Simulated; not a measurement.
# ZrGe3O8: the cell at several levels of theory, part 3 of 3

The system is ZrGe3O8, rutile host, a generated structure that needn't be the ground state.

Plane waves. The steps go on from the part before.

**4. Relaxation with PBEsol**

Start: the result of step 2.

The input, input.yaml:

```yaml
crystal:
  lattice:
    - [3.2845254224, -3.2129322604, 0.0]
    - [3.2845254224, 3.2129322604, 0.0]
    - [0.0, 0.0, 6.0318716634]
  atoms:
    - { symbol: Zr, position: [0.5, 0.5, 0.0] }
    - { symbol: Ge, position: [0.0, 0.0, 0.7420388223] }
    - { symbol: O, position: [0.1806619199, 0.1806619199, 0.0] }
    - { symbol: O, position: [0.8193380801, 0.8193380801, 0.0] }
    - { symbol: O, position: [0.7004441049, 0.2995558951, 0.7321605796] }
    - { symbol: O, position: [0.2995558951, 0.7004441049, 0.7321605796] }
    - { symbol: Ge, position: [0.5, 0.5, 0.5] }
    - { symbol: Ge, position: [0.0, 0.0, 0.2579611777] }
    - { symbol: O, position: [0.1945986276, 0.1945986276, 0.5] }
    - { symbol: O, position: [0.8054013724, 0.8054013724, 0.5] }
    - { symbol: O, position: [0.7004441049, 0.2995558951, 0.2678394204] }
    - { symbol: O, position: [0.2995558951, 0.7004441049, 0.2678394204] }
kpoints:
  mp_grid: { grid: [6, 6, 4] }
hamiltonian:
  xc: pbesol
scf:
  occupations: { method: fermi_dirac, width: 0.02 }
relax:
  f_tol: 0.005
  cell: {}
output:
  write_density: true
  write_potential: true
  elf: true
  volumetric_format: npy
```

The program printed:

```text
Engine: dft, x86_64-unknown-linux-gnu
Pseudopotentials: kind: paw
Pseudopotential: Zr, paw, valence charge 12, recommended cutoff 420 eV (normal), Zr.paw
Pseudopotential: Ge, paw, valence charge 14, recommended cutoff 420 eV (normal), Ge.paw
Pseudopotential: O, paw, valence charge 6, recommended cutoff 420 eV (normal), O.paw
Functional definition: PBEsol
  exchange = pbesol_x
  correlation = pbesol_c
Crystal: 12 atoms, lattice volume = 127.308 Å³
Basis set: ecut = 420 eV, 2485 PW (Γ), exchange–correlation on 64×64×90 points (8 copies of the dense FFT grid, shifted against one another)
Bands: 63, of which v1, the nominal top of the filled ones, is band 51 counted from 1 (50 counted from 0)
Symmetry: 8 space group operations
Space group: Cmmm (ITA 65), of the structure as read, at distance tolerance 5.0e-5 Å
k-points: 39 of 144
Non-local potential: Zr, projectors of the file, l = 0: 3, l = 1: 2, l = 2: 2, l = 3: 2
Non-local potential: Ge, projectors of the file, l = 0: 2, l = 1: 2, l = 2: 3, l = 3: 1
Non-local potential: O, projectors of the file, l = 0: 2, l = 1: 2, l = 2: 1
PAW form: soft (Blöchl's): semilocal exchange-correlation on the pseudo side does not see the compensation charge
PAW frozen core: Zr, regenerated for the run's functional, and the local potential with it (the file was generated under x = pbe(κ = 0.804, μ = 0.2195149727645171), c = pbe(β = 0.06672455060314922))
PAW frozen core: Ge, regenerated for the run's functional, and the local potential with it (the file was generated under x = pbe(κ = 0.804, μ = 0.2195149727645171), c = pbe(β = 0.06672455060314922))
PAW frozen core: O, regenerated for the run's functional, and the local potential with it (the file was generated under x = pbe(κ = 0.804, μ = 0.2195149727645171), c = pbe(β = 0.06672455060314922))
PAW one-centre angular grid: Zr, 590 points (default); XC on 64 Gauss nodes
PAW one-centre angular grid: Ge, 590 points (default); XC on 64 Gauss nodes
PAW one-centre angular grid: O, 110 points (default); XC on 64 Gauss nodes
Initial density: superposition of atomic densities (neutral atoms: chi_scale 0, normalization atom), corrected by the library's trained network
Initial wavefunctions: pseudopotential atomic-orbital guess
Functional: x = pbesol(κ = 0.804, μ = 0.12345679012345678), c = pbesol(β = 0.046)
SCF iter   1: F=—  HF=-21380.471456 eV  |F-HF|=—  |Δ(HF+E_count)|=         —  Δρ=1.55e-2  dr2=2.28e-1  ethr=1.77e-3  ⟨swp⟩=6.0  Hψ=9907  notcnv=0  defer=8
preconditioner: auto → Resta (q_TF=auto, 2.629 Å⁻¹)  ε∞=3.7  [insulator: Δε(μ)=1.420 eV  Ē_g=19.873 eV  σ=0.020 eV  W_gap=1.00  n_scr=36 (ndim 8)  ℏωp=32.9 eV  f_vac=0.020  D(μ)=0.00/eV (n_scr^D=0)  ε∞_Penn≈3.7]
SCF iter   2: F=—  HF=-21380.408311 eV  |F-HF|=—  |Δ(HF+E_count)|=   6.31e-2  Δρ=2.50e-3  dr2=6.20e-3  ethr=2.23e-4  ⟨swp⟩=2.0  Hψ=4019  notcnv=0  defer=234
SCF iter   3: F=—  HF=-21380.407831 eV  |F-HF|=—  |Δ(HF+E_count)|=   4.80e-4  Δρ=1.34e-3  dr2=1.80e-3  ethr=6.08e-6  ⟨swp⟩=3.0  Hψ=4441  notcnv=0  defer=234
SCF iter   4: F=—  HF=-21380.408066 eV  |F-HF|=—  |Δ(HF+E_count)|=   2.34e-4  Δρ=6.05e-4  dr2=3.90e-4  ethr=1.76e-6  ⟨swp⟩=2.6  Hψ=4251  notcnv=0  defer=234
SCF iter   5: F=—  HF=-21380.407943 eV  |F-HF|=—  |Δ(HF+E_count)|=   1.23e-4  Δρ=1.52e-4  dr2=2.93e-5  ethr=3.82e-7  ⟨swp⟩=2.0  Hψ=4054  notcnv=0  defer=234
SCF iter   6: F=—  HF=-21380.408302 eV  |F-HF|=—  |Δ(HF+E_count)|=   3.59e-4  Δρ=8.01e-5  dr2=7.20e-6  ethr=2.88e-8  ⟨swp⟩=2.0  Hψ=4056  notcnv=0  defer=234
SCF iter   7: F=—  HF=-21380.408302 eV  |F-HF|=—  |Δ(HF+E_count)|=   1.47e-7  Δρ=2.29e-5  dr2=5.07e-7  ethr=7.06e-9  ⟨swp⟩=2.6  Hψ=3857  notcnv=0  defer=234
SCF iter   8: F=-21380.408302 eV  HF=-21380.408302 eV  |F-HF|=7.71e-9  |Δ(HF+E_count)|=   4.49e-7  Δρ=3.53e-6  dr2=1.64e-8  ethr=9.80e-11  ⟨swp⟩=8.4  Hψ=15482  notcnv=0
SCF 1 converged in 8 iterations: F = -21380.408302 eV  dr2 = 1.64e-8
relax step   1: F+E_penalty+E_count = -21380.40830212 eV  Δ(F+E_penalty+E_count) = +0.000e0 eV  max|allowed force component| = 7.320e-2 eV/Å  Δτ_max = 0.0000 Å  P = -6.633 GPa  Ω = 127.308 Å³  (8 SCF iters, dr2 threshold 1.00e-7 eV, accepted)
[... from here on, the SCF cycles and remarks between the steps are left out ...]
relax step   2: F+E_penalty+E_count = -21380.49249215 eV  Δ(F+E_penalty+E_count) = -8.419e-2 eV  max|allowed force component| = 2.143e-1 eV/Å  Δτ_max = 0.0042 Å  P = -1.784 GPa  Ω = 124.564 Å³  energy of the carried Pulay correction = +1.439e-2 eV  (6 SCF iters, dr2 threshold 1.20e-6 eV, accepted)
relax step   3: F+E_penalty+E_count = -21380.50973645 eV  Δ(F+E_penalty+E_count) = -1.724e-2 eV  max|allowed force component| = 6.335e-2 eV/Å  Δτ_max = 0.0081 Å  P = +0.138 GPa  Ω = 123.393 Å³  energy of the carried Pulay correction = +2.063e-2 eV  (6 SCF iters, dr2 threshold 1.20e-6 eV, accepted)
relax step   4: F+E_penalty+E_count = -21380.51001968 eV  Δ(F+E_penalty+E_count) = -2.832e-4 eV  max|allowed force component| = 2.028e-2 eV/Å  Δτ_max = 0.0018 Å  P = +0.058 GPa  Ω = 123.415 Å³  energy of the carried Pulay correction = +2.051e-2 eV  (4 SCF iters, dr2 threshold 3.52e-7 eV, accepted)
relax step   5: F+E_penalty+E_count = -21380.50981397 eV  Δ(F+E_penalty+E_count) = +2.057e-4 eV  max|allowed force component| = 1.427e-2 eV/Å  Δτ_max = 0.0013 Å  P = -0.100 GPa  Ω = 123.462 Å³  energy of the carried Pulay correction = +2.026e-2 eV  (5 SCF iters, dr2 threshold 1.27e-7 eV, accepted)
relax step   6: F+E_penalty+E_count = -21380.51013915 eV  Δ(F+E_penalty+E_count) = -3.252e-4 eV  max|allowed force component| = 8.396e-3 eV/Å  Δτ_max = 0.0011 Å  P = -0.008 GPa  Ω = 123.410 Å³  energy of the carried Pulay correction = +2.054e-2 eV  (5 SCF iters, dr2 threshold 7.29e-8 eV, accepted)
relax step   7: F+E_penalty+E_count = -21380.51015927 eV  Δ(F+E_penalty+E_count) = -2.012e-5 eV  max|allowed force component| = 9.775e-4 eV/Å  Δτ_max = 0.0004 Å  P = -0.001 GPa  Ω = 123.409 Å³  energy of the carried Pulay correction = +2.055e-2 eV  (5 SCF iters, dr2 threshold 4.41e-9 eV, accepted)
relax step   8: F+E_penalty+E_count = -21380.49288981 eV  Δ(F+E_penalty+E_count) = +1.727e-2 eV  max|allowed force component| = 1.081e-3 eV/Å  Δτ_max = 0.0000 Å  P = -0.244 GPa  Ω = 123.409 Å³  stress off target by 2.52e-1 GPa  SCF on the basis re-selected at this cell (its energy is not comparable with the rows above)  (7 SCF iters)
relax step   9: F+E_penalty+E_count = -21380.49369564 eV  Δ(F+E_penalty+E_count) = -8.058e-4 eV  max|allowed force component| = 1.423e-3 eV/Å  Δτ_max = 0.0004 Å  P = -0.007 GPa  Ω = 123.278 Å³  energy of the carried Pulay correction = +7.037e-4 eV  (4 SCF iters, dr2 threshold 1.59e-7 eV, accepted)
relax step  10: F+E_penalty+E_count = -21380.49295967 eV  Δ(F+E_penalty+E_count) = +7.360e-4 eV  max|allowed force component| = 1.456e-3 eV/Å  Δτ_max = 0.0000 Å  P = -0.013 GPa  Ω = 123.278 Å³  stress off target by 1.87e-2 GPa  SCF on the basis re-selected at this cell (its energy is not comparable with the rows above)  (6 SCF iters)
basis re-selected at this cell: Δ(F+E_penalty+E_count) = +7.360e-4 eV, ΔP = -0.005 GPa vs the last step (what re-selecting the basis moved, of the pressure what is left beyond the Pulay correction that the steps carried, after the strain that the cell walked since its last selection, with what the two solves' SCF thresholds leave and, on support functions, any second-order correction that the steps lacked; it is no measure of the basis error at this ecutwfc). The dense FFT grid was sized anew with the basis: this SCF ran on 32×32×40 points, the steps before it on 32×32×45, so part of this shift can come from that change (see relax.cell in the input reference). This SCF's stress stands 1.87e-2 GPa from its target on what of the cell is left free (relax.cell.stress_tol is 5.00e-2 GPa) and its largest allowed force component is 1.46e-3 eV/Å (relax.f_tol is 5.00e-3 eV/Å): within both
SCF converged after 6 iterations
Free energy (F): -21380.492960 eV
Harris-Foulkes:  -21380.492960 eV  (|F-HF|=3.64e-12)
Internal energy: -21380.492960 eV  (E = F + TS)
E sigma→0 (E₀):  -21380.492960 eV
Fermi energy:    10.707250 eV
--- Per-component energies (eV) ---
  E_band       = -436.781070
  E_kinetic    = 2079.734088
  E_local      = -9885.928605  (includes V_loc(G=0)·N_el)
  E_nonlocal   = 1745.444189
  E_hartree    = 4050.362263
  E_xc         = -967.371907
  E_vxc        = -1132.858047  (∫ρ·V_xc dr)
  E_paw        = -10079.005201  (= ΣΔE_a)
  E_vpaw       = -1343.918306  (= ΣTr[D̂ρ^β])
  E_aug_tail   = 0.021128  (compensation charges beyond the density's cutoff)
  E_ewald      = -8326.950746
  E_core_change = 3.201832  (= ΣΔE_core)
  E_smearing   = -0.000000  (= −TS)
  E_closure    = 0.000000  (closes the sum)
  Σ components = -21380.492960   (vs F -21380.492960, Δ=0.00e0)
--- Forces (eV/Å), atoms counted from 1 ---
  atom   1  Zr    -0.00000000     0.00000000     0.00000000
  atom   2  Ge     0.00000000     0.00000000     0.00145610
  atom   3  O     -0.00023838     0.00000000    -0.00000000
  atom   4  O      0.00023838    -0.00000000     0.00000000
  atom   5  O      0.00000000    -0.00081271    -0.00031588
  atom   6  O     -0.00000000     0.00081271    -0.00031588
  atom   7  Ge    -0.00000000     0.00000000     0.00000000
  atom   8  Ge    -0.00000000    -0.00000000    -0.00145610
  atom   9  O     -0.00095519    -0.00000000     0.00000000
  atom  10  O      0.00095519     0.00000000    -0.00000000
  atom  11  O      0.00000000    -0.00081271     0.00031588
  atom  12  O     -0.00000000     0.00081271     0.00031588
  max |Σ_I F_I| component: 2.60e-18 eV/Å
--- Stress (GPa, compression-positive) ---
       -0.018742      -0.000000       0.000000
       -0.000000      -0.011595       0.000000
        0.000000       0.000000      -0.007256
  P = ⅓ Tr σ = -0.0125 GPa (-0.125 kbar)
--- Band table (eV; the first three rows and the last of 39) ---
  k-point 0: bands = ["-37.9166", "-16.5631", "-16.2755", "-16.1852", "-14.6127", "-14.5740", "-14.5247", "-14.4562", "-14.4196", "-14.3594", "-14.3372", "-14.3262", "-14.3061", "-14.2993", "-14.2629", "-14.2613", "-14.2594", "-14.2259", "-14.2208", "-10.2655", "-8.4414", "-7.6455", "-7.6131", "-7.4718", "-7.4122", "-7.0213", "-6.3378", "-0.2219", "0.9027", "3.7017", "4.1497", "4.3727", "4.6401", "5.1114", "5.1509", "5.1958", "5.3028", "6.0272", "6.0489", "6.1346", "6.8507", "7.3492", "7.4642", "7.4838", "7.8488", "8.1581", "8.4203", "8.4268", "9.0345", "9.1906", "9.7786", "11.6357", "12.7494", "14.9066", "14.9497", "15.3744", "15.8959", "16.8756", "18.0441", "18.7572", "18.9911", "19.6596", "19.8265"]
[... 3 lines left out ...]
--- Relaxed structure (8 steps of the walk, 8 accepted, 2 SCFs on fresh bases) ---
  F+E_penalty+E_count = -21380.49295967 eV   max|allowed force component| = 1.456e-3 eV/Å   (the final SCF, on the basis selected at the relaxed cell)
  cell:  # Å, volume = 123.2778 Å³
    - [3.245413411314441, -3.1741399895522378, 2.6167958342132935e-34]
    - [3.245413411314441, 3.1741399895522378, 9.99710480305075e-34]
    - [1.158240842040136e-33, 6.927795690707356e-34, 5.983546340225641]
  atoms:
    - { symbol: Zr, position: [0.5, 0.5, 1.1234097733131826e-20] }
    - { symbol: Ge, position: [3.3024724944667475e-20, 3.161868563668025e-20, 0.7419498081588527] }
    - { symbol: O, position: [0.18056326734463196, 0.18056326734463196, 1.1234097733131828e-20] }
    - { symbol: O, position: [0.8194367326553681, 0.8194367326553681, 1.1234097733131826e-20] }
    - { symbol: O, position: [0.701232281494352, 0.298767718505648, 0.7316182232678151] }
    - { symbol: O, position: [0.298767718505648, 0.701232281494352, 0.7316182232678151] }
    - { symbol: Ge, position: [0.5, 0.5, 0.5] }
    - { symbol: Ge, position: [3.3024724944667444e-20, 3.1618685636680223e-20, 0.25805019184114736] }
    - { symbol: O, position: [0.19562627397613508, 0.19562627397613508, 0.5] }
    - { symbol: O, position: [0.8043737260238649, 0.8043737260238649, 0.5] }
    - { symbol: O, position: [0.701232281494352, 0.298767718505648, 0.268381776732185] }
    - { symbol: O, position: [0.298767718505648, 0.701232281494352, 0.268381776732185] }
```

Run time: 32 s. Hardware: 1 × NVIDIA H100 80GB HBM3 with 2 threads of AMD EPYC 7R13 (Zen 3), shared host; peak host memory 1.2 GiB.

The path of the relaxation:

```
step  energy change (meV/atom)  largest force (eV/Å)  pressure (GPa)  volume (Å³/atom)
   1                       0.0                0.0732           -6.63            10.609
   2                      -7.0                0.2143           -1.78            10.380
   3                      -8.5                0.0633            0.14            10.283
   4                      -8.5                0.0203            0.06            10.285
   5                      -8.5                0.0143           -0.10            10.289
   6                      -8.5                0.0084           -0.01            10.284
   7                      -8.5                0.0010            0.00            10.284
   8                      -7.0                0.0011           -0.24            10.284
   9                      -7.1                0.0014           -0.01            10.273
  10                      -7.1                0.0015           -0.01            10.273
```

Steps 8, 10 solve the same cell on a plane-wave basis chosen anew, so the energy can jump there without a move.

The table lists every geometry solved, with passes on a fresh basis, whose energies don't compare exactly with the rows above.

```
                       before   after   change
                a (Å)   6.426   6.348  -1.21 %
                b (Å)   6.569   6.491  -1.19 %
                c (Å)   6.032   5.984  -0.80 %
     volume (Å³/atom)  10.609  10.273  -3.17 %
shortest distance (Å)   1.903   1.885  -0.93 %
          space group    Cmmm    Cmmm     same
```

The maps below are laid out on this run's own conventional cell (a, b, c = 6.348, 6.491, 5.984 Å).

Density in a lattice plane of the grid's cell (edges 6.35 and 5.98 Å, at 0.000 of the third edge), which holds Zr and Ge and O.

Ten even steps from '0' (0.06 e/Å³) to '9' (55.39 e/Å³):
```
000000000000000000000000
000000000000000000000000
000000000000000000000000
630000010000000001000003
840000011000000011000004
100000000000000000000000
000000000000000000000000
000000000001310000000000
000000000005950000000000
000000000001310000000000
000000000000000000000000
100000000000000000000000
840000011000000011000004
630000010000000001000003
000000000000000000000000
000000000000000000000000
000000000000000000000000
000000000000000000000000
```
Columns run along the first of these edges and rows up along the second, over one cell in 24 and 18 even steps from the bottom left corner. Atoms in the plane (fractional): Zr at (0.50, 1.00), Ge at (0.00, 0.74), O at (0.70, 0.73), O at (0.30, 0.73), Ge at (0.50, 0.50), Ge at (0.00, 0.26), O at (0.70, 0.27), O at (0.30, 0.27).

ELF in the same plane.

Values, 12 rows by 12 columns:
```
0.17 0.13 0.07 0.28 0.19 0.69 0.74 0.69 0.19 0.28 0.07 0.13
0.11 0.20 0.34 0.77 0.83 0.27 0.20 0.27 0.83 0.77 0.34 0.20
0.03 0.12 0.59 0.62 0.53 0.66 0.09 0.66 0.53 0.62 0.59 0.12
0.05 0.19 0.54 0.79 0.75 0.59 0.17 0.59 0.75 0.79 0.54 0.19
0.19 0.14 0.15 0.52 0.57 0.26 0.08 0.26 0.57 0.52 0.15 0.14
0.10 0.07 0.03 0.05 0.17 0.11 0.19 0.11 0.17 0.05 0.03 0.07
0.19 0.14 0.15 0.52 0.57 0.26 0.08 0.26 0.57 0.52 0.15 0.14
0.05 0.19 0.54 0.79 0.75 0.59 0.17 0.59 0.75 0.79 0.54 0.19
0.03 0.12 0.59 0.62 0.53 0.66 0.09 0.66 0.53 0.62 0.59 0.12
0.11 0.20 0.34 0.77 0.83 0.27 0.20 0.27 0.83 0.77 0.34 0.20
0.17 0.13 0.07 0.28 0.19 0.69 0.74 0.69 0.19 0.28 0.07 0.13
0.09 0.07 0.03 0.02 0.22 0.77 0.00 0.77 0.22 0.02 0.03 0.07
```
Columns run along the first of these edges and rows up along the second, over one cell in 12 and 12 even steps from the bottom left corner. Atoms in the plane (fractional): Zr at (0.50, 1.00), Ge at (0.00, 0.74), O at (0.70, 0.73), O at (0.30, 0.73), Ge at (0.50, 0.50), Ge at (0.00, 0.26), O at (0.70, 0.27), O at (0.30, 0.27).

Both are smooth fields of the valence electrons: close to the nuclei they are not physical.

Outside the cores ELF peaks at 0.87 beside O, off the lines to its neighbours, 0.6 Å from O; 0.82 in the shell around O, 0.6 Å from O; 0.82 on the O–Ge line, 0.7 Å from O.

**5. All levels compared**

The summary covers parts 1 to 3.

```
 level  a (Å)  b (Å)  c (Å)  volume (Å³/atom)  space group  SCF geometries
   PBE  6.426  6.569  6.032            10.609         Cmmm              10
r2SCAN  6.326  6.481  5.971            10.200         Cmmm               7
PBEsol  6.348  6.491  5.984            10.273         Cmmm              10
```

In words: From the start to the first minimum the volume moved by -8.7 %. r2SCAN gives the smallest cell and PBE the largest; they differ by 4.0 % in volume, a mean of 1.3 % in length.
